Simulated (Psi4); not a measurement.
# HfO2 (SMILES [O]=[Hf]=[O]): B3LYP/def2-TZVPPD (core potential, sweep point 5)

What is the energy change on altering one bond length of HfO2 at B3LYP/def2-TZVPPD (core potential, sweep point 5)? 

The results are computed with Psi4 1.11.

### Step 1. The system as given

HfO2 has 3 atoms, charge 0, and is taken as a singlet. SMILES: `[O]=[Hf]=[O]`. Geometry: a GFN2-xTB relaxation, a rough one for these elements and not checked as a minimum.

Bond lengths: O1–Hf2 1.784 Å, Hf2–O3 1.784 Å. Angles: O1–Hf2–O3 112.5°.

### Step 2. The energy at B3LYP/def2-TZVPPD (core potential, sweep point 5)

Contents of hfo2.dat:

```
memory 1.6 GB

molecule molecule1 {
  O      0.694500     1.285540     0.417580
  Hf     0.334160    -0.459960     0.337050
  O     -1.028660    -0.825580    -0.754630
  symmetry c1
}

set {
  basis def2-TZVPPD
  reference rks
  puream true
  scf_type pk
  dft_radial_points 99
  dft_spherical_points 590
}

e, wfn = energy('b3lyp', return_wfn=True)
print_variables()
```

On the command line:

```bash
$ psi4 -i hfo2.dat -o hfo2.out -n 1
```

hfo2.out, cut to the lines that bear on the results:

```text
[...]
    !!!  WARNING: ECP capability is in beta. Please check occupations closely.  !!!
[...]
  Running in c1 symmetry.
[...]
  Nuclear repulsion =   68.366085888964861
[...]
  Multiplicity = 1
[...]
  Nalpha       = 14
  Nbeta        = 14
[...]
    Number of basis functions: 139
[...]
   @RKS iter   1:  -197.51758645288876   -3.76481e-01   1.17885e-02 ADIIS/DIIS
[...]
   @RKS iter  11:  -198.57235258946523   -3.01706e-08   4.89347e-07 DIIS
[...]
    Orbital Energies [Eh]
    ---------------------
    Doubly Occupied:
       1A    -19.066097     2A    -19.066083     3A     -2.463350
       4A     -1.326010     5A     -1.320838     6A     -1.319013
       7A     -0.836382     8A     -0.813470     9A     -0.319218
      10A     -0.305987    11A     -0.302714    12A     -0.284220
      13A     -0.278984    14A     -0.243456
[...]
  @RKS Final Energy:  -198.57235258946523
   => Energetics <=
    Nuclear Repulsion Energy =             68.3660858889648608
    One-Electron Energy =                -424.5117758136444195
    Two-Electron Energy =                 176.4008445227812842
    DFT Exchange-Correlation Energy =     -18.8275071875669369
    Empirical Dispersion Energy =           0.0000000000000000
    VV10 Nonlocal Energy =                  0.0000000000000000
    Total Energy =                       -198.5723525894652255
[...]
 Multipole Moments:
 ------------------------------------------------------------------------------------
     Multipole            Electronic (a.u.)      Nuclear  (a.u.)        Total (a.u.)
 ------------------------------------------------------------------------------------
 L = 1.  Multiply by 2.5417464519 to convert [e a0] to [Debye]
 Dipole X            :         17.9690174          -15.7697935            2.1992239
 Dipole Y            :        -17.5733159           15.4223566           -2.1509593
 Dipole Z            :         -0.0000006            0.0000000           -0.0000006
 Magnitude           :                                                    3.0762333
[...]
```

Wall time 16 s (1 thread of Intel Xeon Platinum 8375C at 2.90GHz (Ice Lake), shared host); peak memory 1 GiB.

### Step 3. The distorted shape at the same level

Contents of job.inp:

```
memory 1600 mb

molecule molecule1 {
  0 1
  O      1.375889     1.468344     0.963403
  Hf     1.015549    -0.277156     0.882873
  O     -1.028660    -0.825580    -0.754630
  units angstrom
  symmetry c1
}

set basis def2-TZVPPD
set puream true
set scf_type pk
set dft_radial_points 99
set dft_spherical_points 590

result, w = energy("b3lyp", return_wfn=True)
print_variables()
```

On the command line:

```bash
$ psi4 job.inp job.out -n 1
```

job.out, cut to the lines that bear on the results:

```text
[...]
    !!!  WARNING: ECP capability is in beta. Please check occupations closely.  !!!
[...]
  Running in c1 symmetry.
[...]
  Nuclear repulsion =   56.510709870225497
[...]
  Multiplicity = 1
[...]
  Nalpha       = 14
  Nbeta        = 14
[...]
    Number of basis functions: 139
[...]
   @RKS iter   1:  -197.17967779523943    1.15017e-01   1.12440e-02 ADIIS/DIIS
[...]
   @RKS iter  29:  -198.40990031477423   -1.84279e-07   2.89283e-07 DIIS
[...]
    Orbital Energies [Eh]
    ---------------------
    Doubly Occupied:
       1A    -19.139295     2A    -19.097759     3A     -2.560640
       4A     -1.408469     5A     -1.408330     6A     -1.393819
       7A     -0.890853     8A     -0.805428     9A     -0.359165
      10A     -0.354827    11A     -0.350711    12A     -0.260595
      13A     -0.232543    14A     -0.229014
[...]
  @RKS Final Energy:  -198.40990031477423
   => Energetics <=
    Nuclear Repulsion Energy =             56.5107098702254973
    One-Electron Energy =                -399.5535746829439177
    Two-Electron Energy =                 163.2070151598347536
    DFT Exchange-Correlation Energy =     -18.5740506618905385
    Empirical Dispersion Energy =           0.0000000000000000
    VV10 Nonlocal Energy =                  0.0000000000000000
    Total Energy =                       -198.4099003147742337
[...]
 Multipole Moments:
 ------------------------------------------------------------------------------------
     Multipole            Electronic (a.u.)      Nuclear  (a.u.)        Total (a.u.)
 ------------------------------------------------------------------------------------
 L = 1.  Multiply by 2.5417464519 to convert [e a0] to [Debye]
 Dipole X            :         28.3774006          -25.4800196            2.8973809
 Dipole Y            :        -14.7301890           13.3792308           -1.3509582
 Dipole Z            :         -0.0000004            0.0000000           -0.0000004
 Magnitude           :                                                    3.1968585
[...]
```

Wall time 29 s (1 thread of Intel Xeon Platinum 8375C at 2.90GHz (Ice Lake), shared host); peak memory 1.1 GiB.

### Step 4. Summary of results

At B3LYP/def2-TZVPPD (core potential, sweep point 5):

| quantity | value |
| --- | --- |
| first shape: total energy | -198.57235 Eh |
| first shape: dipole moment | 7.82 D |
| first shape: HOMO energy | -6.62 eV |
| first shape: LUMO energy | -3.91 eV |
| first shape: HOMO–LUMO gap | 2.72 eV |
| distorted shape: total energy | -198.40990 Eh |
| distorted shape: dipole moment | 8.13 D |
| distorted shape: HOMO energy | -6.23 eV |
| distorted shape: LUMO energy | -4.91 eV |
| distorted shape: HOMO–LUMO gap | 1.32 eV |
| energy change with the Hf2–O3 bond stretched from 1.784 to 2.676 Å | 4.421 eV |

**Reading.** With the Hf2–O3 bond stretched from 1.784 to 2.676 Å the energy rises by 4.42 eV (427 kJ/mol). The first shape isn't relaxed at this level, so the change isn't measured from a minimum. A restricted reference can't describe the breaking bond well at this length.
